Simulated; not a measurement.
# C2H10N2Si: molecular dynamics, part 2 of 2

The plan is to follow the molecule's vibrations and see whether its bonds hold. The start is relaxed first. Runs: 250 steps of 0.5 fs at constant energy, with velocities drawn for 700 K; 250 steps of 0.5 fs under a Langevin thermostat at 300 K. SMILES of the start: CN(C)[SiH2]N.

RKS PBE0-D4/STO-3G. The steps go on from the part before.

## 7. Positions and forces

Extended XYZ, with forces in eV/Å:

```xyz
15
time_fs=18.0 T=370 dE=0.5586
Si    0.039    0.046    0.050   -0.664    0.616   -1.013
N     0.180   -0.332    1.727    3.812    0.804   -0.421
C    -1.040   -0.501    2.414   -0.646   -3.305    2.551
H    -1.597   -1.317    1.902   -0.092    0.312    0.297
H    -0.765   -0.897    3.456   -0.977    0.742   -1.189
H    -1.708    0.339    2.495   -0.702    1.334    0.315
C     1.189    0.469    2.530   -3.327    0.153    1.308
H     1.417   -0.102    3.443   -0.094   -0.005    0.222
H     2.133    0.634    2.061    0.965    0.383   -1.231
H     0.698    1.451    2.871    1.132   -1.026   -0.514
N     1.515   -0.031   -0.854   -0.102   -0.986   -0.805
H     1.894   -0.969   -1.125   -0.300    0.246    0.319
H     2.268    0.443   -0.350    0.785    0.458    0.284
H    -0.318    1.437   -0.070   -0.232    0.268   -0.034
H    -1.055   -0.772   -0.452    0.443    0.006   -0.090
15
time_fs=35.5 T=226 dE=0.8035
Si    0.018    0.068   -0.014    0.495    0.491    1.930
N     0.254   -0.385    1.797   -1.707   -0.643   -0.879
C    -1.133   -0.503    2.491    2.075   -1.170    0.901
H    -1.771   -1.275    2.010    0.578    0.033   -0.054
H    -1.033   -0.801    3.616   -0.083    0.904   -2.233
H    -1.648    0.431    2.350   -0.911    1.167    0.641
C     1.214    0.461    2.569   -2.279    0.397    0.954
H     1.612   -0.087    3.436   -0.594    0.005    0.547
H     2.068    0.525    1.953    1.671    1.041   -1.388
H     0.803    1.485    2.904    0.896   -1.327   -0.511
N     1.557    0.010   -0.886   -1.590   -0.821   -0.750
H     1.745   -1.012   -0.995    0.156    0.052   -0.197
H     2.388    0.348   -0.419    1.123    0.931    1.016
H    -0.756    1.343   -0.179    0.764   -0.887    0.080
H    -0.663   -1.042   -0.599   -0.594   -0.173   -0.056
15
time_fs=53.5 T=447 dE=0.4294
Si    0.032    0.023    0.048    0.104   -1.328   -2.064
N     0.235   -0.406    1.719   -1.754   -0.753    1.406
C    -1.083   -0.418    2.491    1.212   -1.033    0.144
H    -1.748   -1.190    2.095   -0.165   -0.246   -0.411
H    -0.793   -0.778    3.521   -0.742    0.935   -0.672
H    -1.662    0.540    2.473    0.581   -0.234    0.448
C     1.146    0.415    2.514    0.533    0.110    0.340
H     1.436   -0.097    3.455   -0.497    0.197    0.022
H     2.088    0.502    1.971    0.323    0.678   -0.291
H     0.674    1.396    2.739    0.750    0.096    0.188
N     1.562    0.054   -0.908   -1.746   -1.089   -0.258
H     2.007   -0.893   -0.878   -0.160   -0.336   -0.081
H     2.202    0.573   -0.320    1.504    1.389    0.951
H    -0.524    1.298   -0.153   -0.477    1.209    0.050
H    -0.910   -0.964   -0.502    0.534    0.405    0.227
15
time_fs=71.5 T=382 dE=0.5411
Si    0.042    0.001    0.013   -0.660    2.092    1.728
N     0.185   -0.478    1.755    2.982    0.838   -1.021
C    -1.047   -0.400    2.488   -1.727    1.142   -0.230
H    -1.772   -1.011    1.978   -0.917   -0.663   -0.486
H    -0.880   -0.869    3.449   -0.243    0.278    1.172
H    -1.518    0.645    2.546    0.665   -1.132    0.513
C     1.169    0.441    2.488    1.197   -2.731   -0.280
H     1.318    0.016    3.517   -0.163    0.432   -0.628
H     2.199    0.431    2.001   -1.470    0.209    0.355
H     0.783    1.441    2.590   -0.184    1.331    0.032
N     1.524    0.059   -0.828   -0.800   -2.256   -0.805
H     2.173   -0.740   -0.785   -0.064   -0.198   -0.022
H     2.038    0.882   -0.657    1.631    2.379    0.424
H    -0.407    1.435    0.082    0.194   -1.161   -0.453
H    -0.925   -0.837   -0.594   -0.441   -0.560   -0.299
15
time_fs=89.5 T=221 dE=0.8136
Si    0.016    0.046    0.030    1.046   -2.787   -0.100
N     0.240   -0.520    1.792   -0.780    0.491   -1.335
C    -1.137   -0.444    2.499    1.563    4.031   -2.120
H    -1.945   -0.848    1.915   -0.377   -0.772   -0.941
H    -1.148   -0.923    3.435    0.331   -0.826    2.127
H    -1.376    0.672    2.592   -0.119   -1.463    0.613
C     1.219    0.436    2.432    1.905   -2.272    0.558
H     1.296    0.168    3.515    0.173    0.242   -0.573
H     2.275    0.296    1.952   -2.181    0.199    0.872
H     0.967    1.477    2.378   -0.466    1.514   -0.125
N     1.560    0.070   -0.809   -2.311   -3.153    1.203
H     2.189   -0.724   -0.589   -0.094    0.262   -0.155
H     2.085    0.870   -1.016    1.416    2.696   -0.369
H    -0.629    1.268   -0.272   -0.453    0.919    0.183
H    -0.773   -1.101   -0.492    0.345    0.919    0.161
15
time_fs=107.0 T=363 dE=0.5706
Si    0.028   -0.009    0.057   -0.639    1.318   -0.726
N     0.223   -0.391    1.719   -2.146   -1.382    1.002
C    -1.079   -0.402    2.447   -0.607   -0.457   -0.588
H    -1.849   -0.928    1.839    0.407    0.195    0.114
H    -0.927   -1.010    3.329   -0.136   -0.296    1.017
H    -1.552    0.565    2.766    0.730   -0.161   -0.351
C     1.198    0.378    2.422    2.763    1.819   -1.082
H     1.267    0.170    3.488    0.108   -0.492    0.436
H     2.194    0.234    1.899   -0.729   -0.258    1.025
H     1.060    1.472    2.315   -0.347    0.311    0.385
N     1.524    0.057   -0.773   -0.368   -1.290   -0.698
H     2.285   -0.576   -0.494    0.013   -0.493    0.162
H     1.888    0.977   -0.701    1.306    2.390   -0.069
H    -0.617    1.310    0.008    0.380   -0.258   -0.381
H    -0.833   -0.933   -0.553   -0.735   -0.948   -0.245
15
time_fs=125.0 T=395 dE=0.5176
Si   -0.028   -0.024   -0.005    0.482    0.539   -0.609
N     0.185   -0.376    1.729    1.475    1.230    0.935
C    -1.071   -0.418    2.495   -1.397   -1.988   -0.109
H    -1.810   -1.016    1.864    0.796    0.547    0.991
H    -0.985   -0.922    3.505    0.288    0.280   -1.070
H    -1.566    0.530    2.693   -0.126    1.024    0.033
C     1.270    0.399    2.495   -1.302    1.340   -1.686
H     1.303    0.026    3.501    0.330   -0.681    1.028
H     2.227    0.299    1.985    0.503   -0.709   -0.061
H     1.189    1.533    2.597   -0.792   -1.091   -0.272
N     1.593    0.097   -0.805   -2.312   -2.353   -0.461
H     2.146   -0.692   -0.425    0.613   -0.528   -0.024
H     2.064    0.902   -0.430    0.906    1.952    0.862
H    -0.528    1.311   -0.325   -0.374   -0.309    0.320
H    -0.967   -1.082   -0.475    0.911    0.749    0.123
```

On run 1: The temperature starts at 700 K and averages 342 K in the second half, where it ranges from 190 to 453 K; a mean near half the start is what vibrations about a minimum give, since they share energy equally between motion and strain. The total energy strays from its start by at most 0.66 meV/atom, 1.7 % of the mean kinetic energy, which is good for a step of 0.5 fs. The bonding pattern survives the run.

## 8. Run 2

250 steps of 0.5 fs under a Langevin thermostat at 300 K, from the relaxed start.

The input, input.yaml:

```yaml
crystal:
  periodic: [false, false, false]
  atoms:
    - { symbol: Si, position_ang: [0.039721, 0.117765, 0.03368] }
    - { symbol: "N", position_ang: [0.227354, -0.367901, 1.733512] }
    - { symbol: C, position_ang: [-1.04583, -0.581015, 2.467394] }
    - { symbol: H, position_ang: [-1.698616, -1.249901, 1.885223] }
    - { symbol: H, position_ang: [-0.840574, -1.062322, 3.438622] }
    - { symbol: H, position_ang: [-1.611222, 0.351109, 2.676064] }
    - { symbol: C, position_ang: [1.134367, 0.498342, 2.529068] }
    - { symbol: H, position_ang: [1.343241, 0.027821, 3.504461] }
    - { symbol: H, position_ang: [2.093028, 0.61546, 1.998825] }
    - { symbol: H, position_ang: [0.731872, 1.512947, 2.730944] }
    - { symbol: "N", position_ang: [1.523064, -0.10867, -0.882242] }
    - { symbol: H, position_ang: [1.910274, -1.067539, -0.733371] }
    - { symbol: H, position_ang: [2.276265, 0.533163, -0.546834] }
    - { symbol: H, position_ang: [-0.319533, 1.516242, -0.100139] }
    - { symbol: H, position_ang: [-0.990511, -0.735501, -0.507207] }
basis:
  gaussian: { orbitals: STO-3G }
hamiltonian:
  xc: pbe0
  dispersion: d4
md:
  timestep: 0.5
  n_steps: 250
  ensemble: nvt_langevin
  temperature: 300.0
  initial_velocities: maxwell_boltzmann
  seed: 698378
  friction: 0.001
```

Command:

```
dft run input.yaml --threads 1 --pin off --max-ram 2048MiB --backend cpu --events-out ev --progress --plain --runs-dir out
```

The program printed, shortened:

```text
Warning: RAYON_NUM_THREADS=1 ignored (pool sized by the plan → 1); use --threads N
[...]
Functional definition: PBE0
[...]
567 factors; integrals over basis functions are off by at most 1.3e-5 eV
[...]
mean field -12929.94311501 eV, -475.1666452464 hartree, gradient 4.0e-5 eV, S^2 0.000000; 0 other end points of the search recorded, 0 dependent functions left out
[...]
reference -12929.94313477 eV, -475.1666459726 hartree; 25, 25 occupied and 14, 14 virtual orbitals, 567 factors
[...]
md step    54: t =    27.00 fs  T =   161.9 K  F+E_penalty+E_count = -12929.91885907 eV  E_kin = 0.313940 eV  (26 SCF iters, 3 dispersion substeps)
[...]
md step    72: t =    36.00 fs  T =   141.5 K  F+E_penalty+E_count = -12929.89368126 eV  E_kin = 0.274331 eV  (26 SCF iters, 3 dispersion substeps)
md step    73: t =    36.50 fs  T =   146.8 K  F+E_penalty+E_count = -12929.90421736 eV  E_kin = 0.284632 eV  (26 SCF iters, 3 dispersion substeps)
```

## 9. More of the same log: dynamics from the start

The log, continued, shortened:

```text
md step    74: t =    37.00 fs  T =   151.1 K  F+E_penalty+E_count = -12929.91266133 eV  E_kin = 0.292910 eV  (25 SCF iters, 3 dispersion substeps)
[...]
md step    98: t =    49.00 fs  T =   133.3 K  F+E_penalty+E_count = -12929.87171147 eV  E_kin = 0.258482 eV  (25 SCF iters, 3 dispersion substeps)
[...]
md step   122: t =    61.00 fs  T =   178.6 K  F+E_penalty+E_count = -12929.92893192 eV  E_kin = 0.346269 eV  (25 SCF iters, 3 dispersion substeps)
[...]
md step   146: t =    73.00 fs  T =   174.2 K  F+E_penalty+E_count = -12929.87260423 eV  E_kin = 0.337810 eV  (26 SCF iters, 3 dispersion substeps)
[...]
md step   170: t =    85.00 fs  T =   192.7 K  F+E_penalty+E_count = -12929.88128191 eV  E_kin = 0.373542 eV  (26 SCF iters)
md step   171: t =    85.50 fs  T =   202.0 K  F+E_penalty+E_count = -12929.90036075 eV  E_kin = 0.391699 eV  (26 SCF iters)
```

## 10. More of the same log: dynamics from the start

The log, continued, shortened:

```text
md step   172: t =    86.00 fs  T =   207.4 K  F+E_penalty+E_count = -12929.90894552 eV  E_kin = 0.402058 eV  (26 SCF iters)
[...]
md step   191: t =    95.50 fs  T =   198.6 K  F+E_penalty+E_count = -12929.88980243 eV  E_kin = 0.384985 eV  (26 SCF iters)
[...]
md step   210: t =   105.00 fs  T =   195.7 K  F+E_penalty+E_count = -12929.86121512 eV  E_kin = 0.379529 eV  (26 SCF iters)
[...]
Atom 11 at     2.364105    -0.395066    -0.302465 Å, force    -0.406980     0.511514    -0.003031 eV/Å
Atom 12 at     2.027481     1.262666    -0.131944 Å, force    -0.282750    -0.680619    -0.113254 eV/Å
Atom 13 at    -0.855257     1.088515    -0.190999 Å, force     0.293320    -0.361374    -0.069648 eV/Å
Atom 14 at    -0.423889    -1.167653    -0.872132 Å, force    -0.165959    -0.278084     0.162800 eV/Å
Dipole moment:    -0.096838     0.114378     0.156095 e Å
```

Run time: 13 min. Hardware: 1 thread of Arm Neoverse V1, shared host; peak memory 0.1 GiB.

## 11. The trajectory

One step in 13; energies are changes from step 0:

| time (fs) | T (K) | potential energy change (meV/atom) |
| --- | --- | --- |
| 0.0 | 280 | 0.0 |
| 6.5 | 132 | 20.9 |
| 13.0 | 176 | 16.3 |
| 19.5 | 147 | 19.8 |
| 26.0 | 153 | 20.2 |
| 32.5 | 132 | 21.9 |
| 39.0 | 172 | 17.5 |
| 45.5 | 160 | 18.2 |
| 52.0 | 161 | 19.5 |
| 58.5 | 163 | 19.5 |
| 65.0 | 128 | 25.6 |
| 71.5 | 206 | 18.0 |
| 78.0 | 189 | 21.5 |
| 84.5 | 178 | 23.5 |
| 91.0 | 215 | 18.8 |
| 97.5 | 212 | 19.1 |
| 104.0 | 196 | 22.6 |
| 110.5 | 161 | 26.7 |
| 117.0 | 223 | 18.3 |
| 123.5 | 201 | 22.4 |
| 125.0 | 195 | 23.3 |

time (fs), T (K) and a bar:
```
      0.0        280 ##############################
      5.5        156 #########
     11.0        174 ############
     16.5        155 #########
     21.5        104 
     27.0        162 ##########
     32.5        132 #####
     38.0        159 #########
     43.5        177 ############
     49.0        133 #####
     54.5        154 ########
     60.0        169 ###########
     65.0        128 ####
     70.5        198 ################
     76.0        199 ################
     81.5        200 ################
     87.0        208 ##################
     92.5        178 #############
     98.0        218 ###################
    103.5        196 ################
    108.5        189 ##############
    114.0        210 ##################
    119.5        166 ###########
    125.0        195 ################
```

## 12. Frames from the trajectory

Extended XYZ, with forces in eV/Å:

```xyz
15
time_fs=18.0 T=159 dE=0.2802
Si    0.019    0.077    0.009    0.853    0.080    0.055
N     0.297   -0.397    1.721   -1.493   -0.160    0.156
C    -1.022   -0.587    2.407   -1.212    0.503    0.575
H    -1.748   -1.282    1.903    0.951    0.398    0.103
H    -0.793   -0.984    3.421   -0.400    0.015   -0.321
H    -1.587    0.400    2.565    0.646   -1.134   -0.155
C     1.050    0.475    2.662    1.054    0.621   -1.161
H     1.180   -0.071    3.602   -0.002   -0.062    0.344
H     2.061    0.608    2.214   -0.307    0.358    0.418
H     0.599    1.483    2.901    0.249   -0.723   -0.326
N     1.553    0.007   -0.921   -0.159   -0.051    0.484
H     1.863   -0.988   -0.793    0.164   -0.145   -0.215
H     2.318    0.519   -0.395   -0.443    0.038   -0.113
H    -0.571    1.384   -0.141    0.000    0.259    0.057
H    -0.886   -0.909   -0.538    0.097    0.003    0.099
15
time_fs=35.5 T=138 dE=0.3257
Si    0.044    0.039    0.007   -0.340   -0.223    0.879
N     0.273   -0.412    1.750    0.384    0.314   -0.216
C    -1.053   -0.620    2.375   -1.552   -0.984   -1.604
H    -1.632   -1.282    1.677    0.529   -0.079    0.788
H    -0.995   -1.098    3.360    0.160   -0.054    0.189
H    -1.749    0.242    2.442    0.580    0.577    0.413
C     1.058    0.469    2.682   -0.267    0.437   -1.031
H     1.146   -0.056    3.625    0.243   -0.446    0.750
H     2.093    0.730    2.336   -0.928   -0.208   -0.073
H     0.468    1.380    2.898    0.492    0.409    0.025
N     1.512    0.091   -0.912    1.334    0.528    0.108
H     2.019   -0.812   -1.074   -0.426    0.140    0.279
H     2.220    0.711   -0.425   -0.438   -0.409   -0.546
H    -0.562    1.368   -0.126    0.087   -0.384    0.063
H    -0.815   -1.027   -0.492    0.141    0.382   -0.023
15
time_fs=53.5 T=147 dE=0.3151
Si    0.097    0.019    0.064    0.027    0.389   -0.761
N     0.217   -0.424    1.760    1.026   -0.010   -0.041
C    -1.105   -0.719    2.315   -0.541   -0.110   -0.356
H    -1.747   -1.337    1.662    0.796   -0.565   -0.045
H    -0.980   -1.193    3.283   -0.260   -0.371    0.703
H    -1.727    0.158    2.415   -0.501    1.241    0.731
C     1.034    0.477    2.637    0.422   -0.442   -1.549
H     1.238    0.017    3.594    0.068   -0.574    0.779
H     2.014    0.612    2.117   -0.487    0.125    0.408
H     0.612    1.468    2.851   -0.336    0.398   -0.151
N     1.525    0.167   -0.906    0.802    0.033    0.034
H     2.058   -0.724   -1.027   -0.092    0.462    0.078
H     2.218    0.952   -0.785   -0.701   -0.658    0.198
H    -0.654    1.235   -0.060   -0.045    0.535   -0.029
H    -0.676   -1.009   -0.558   -0.178   -0.453    0.001
15
time_fs=71.5 T=206 dE=0.2701
Si    0.117    0.025    0.057   -1.289   -0.265   -0.115
N     0.212   -0.477    1.773   -1.500   -0.448   -0.680
C    -1.173   -0.784    2.349    0.937   -0.023   -1.393
H    -1.710   -1.478    1.659    0.616   -0.025    0.456
H    -1.019   -1.257    3.325   -0.294   -0.064    0.304
H    -1.864    0.071    2.426    0.220    0.452    0.423
C     0.983    0.468    2.574    1.237   -0.065    0.256
H     1.110    0.098    3.596    0.098   -0.184    0.358
H     1.993    0.520    2.102   -0.380    0.179    0.431
H     0.602    1.491    2.663   -0.380    0.557   -0.125
N     1.558    0.229   -0.881    1.037    0.650    0.254
H     2.299   -0.502   -0.780   -0.202    0.021    0.050
H     2.033    1.144   -0.646   -0.209   -0.676   -0.225
H    -0.517    1.347   -0.093    0.016   -0.583    0.134
H    -0.658   -1.082   -0.492    0.093    0.474   -0.128
15
time_fs=89.5 T=226 dE=0.2694
Si    0.063   -0.005    0.015    0.693    0.974   -0.029
N     0.200   -0.542    1.722   -0.031   -0.502    0.123
C    -1.129   -0.813    2.375   -0.201    0.292   -1.167
H    -1.637   -1.564    1.724   -0.004    0.277    0.624
H    -0.938   -1.249    3.381   -0.379    0.312   -0.300
H    -1.810    0.109    2.433    0.830   -1.102    0.265
C     0.917    0.443    2.562   -0.167    1.217    0.978
H     0.921    0.149    3.642    0.145   -0.255   -0.751
H     1.966    0.629    2.251   -0.309   -0.335   -0.121
H     0.397    1.434    2.563    0.291   -0.088   -0.056
N     1.646    0.288   -0.815   -0.041    0.258    0.945
H     2.372   -0.359   -0.386   -0.365    0.263   -0.253
H     1.997    1.254   -0.513   -0.302   -0.805   -0.135
H    -0.649    1.256    0.011    0.027    0.117   -0.136
H    -0.696   -0.924   -0.768   -0.188   -0.622    0.013
15
time_fs=107.0 T=195 dE=0.3506
Si    0.035   -0.011   -0.041   -0.048   -1.122    0.660
N     0.225   -0.614    1.656    0.788    1.542    0.750
C    -1.076   -0.883    2.313    0.415    1.298    1.172
H    -1.641   -1.637    1.791   -0.724   -0.495   -0.585
H    -0.847   -1.244    3.340   -0.400   -0.005   -0.306
H    -1.613    0.097    2.413   -0.568   -0.944    0.081
C     0.853    0.453    2.570   -0.286   -0.685    0.461
H     0.900    0.083    3.635   -0.020    0.073   -1.099
H     1.871    0.632    2.238    0.633    0.155   -0.172
H     0.342    1.446    2.632   -0.134   -0.480   -0.338
N     1.641    0.313   -0.637    0.913    0.673    0.045
H     2.309   -0.387   -0.213   -0.209    0.475   -0.241
H     1.980    1.271   -0.309   -0.247   -1.057   -0.263
H    -0.767    1.169   -0.239   -0.182    0.184    0.075
H    -0.560   -1.188   -0.655    0.069    0.389   -0.238
15
time_fs=125.0 T=195 dE=0.3489
Si    0.025   -0.079   -0.048    0.954    1.010    0.526
N     0.214   -0.557    1.668   -1.100   -0.597   -0.572
C    -1.098   -0.968    2.256    1.731    0.434    1.043
H    -1.441   -1.707    1.589   -1.554   -1.274   -1.298
H    -0.985   -1.478    3.224    0.344    0.133    0.221
H    -1.804   -0.150    2.418   -0.549    0.343   -0.235
C     0.857    0.447    2.518   -0.598   -0.562    1.483
H     1.014   -0.051    3.496    0.280    0.387   -0.084
H     1.808    0.762    2.124    0.861    0.190   -0.434
H     0.249    1.339    2.725   -0.236    0.450   -0.063
N     1.656    0.353   -0.504    0.430    0.293   -0.564
H     2.364   -0.395   -0.302   -0.407    0.511   -0.003
H     2.027    1.263   -0.132   -0.283   -0.681   -0.113
H    -0.855    1.089   -0.191    0.293   -0.361   -0.070
H    -0.424   -1.168   -0.872   -0.166   -0.278    0.163
```

Reading of run 2. Against a set 300 K the second half averages 190 K with a spread of 25 K; 22 meV/atom has gone into potential energy, and a thermostat that acts over some 1000 fs has not made it up in 125 fs. The bonding pattern survives the run.

## 13. Results

What follows sums up all 2 parts.

| quantity | value |
| --- | --- |
| relaxation of the start | 11 moves, 0.664 eV lower |
| run 1: length | 250 steps of 0.5 fs |
| run 1: temperature, first and last step | 700 and 395 K |
| run 1: temperature, second half | mean 342 K, from 190 to 453 K |
| run 1: potential energy, second half | +40 meV/atom from this run's first step |
| run 1: largest change of the total energy | 0.66 meV/atom |
| run 1: bonds formed or broken | 0 |
| run 2: length | 250 steps of 0.5 fs |
| run 2: temperature, first and last step | 280 and 195 K |
| run 2: temperature, second half | mean 190 K, from 128 to 235 K |
| run 2: potential energy, second half | +22 meV/atom from this run's first step |
| run 2: bonds formed or broken | 0 |

What this shows: Mean temperatures of the second halves: 342 K, 190 K. No bond formed or broke in any run. Averages from a run of 125 fs with 15 atoms are rough. The nuclei move classically, without zero-point motion, which matters most for hydrogen. The basis is very small, so the numbers are rough.
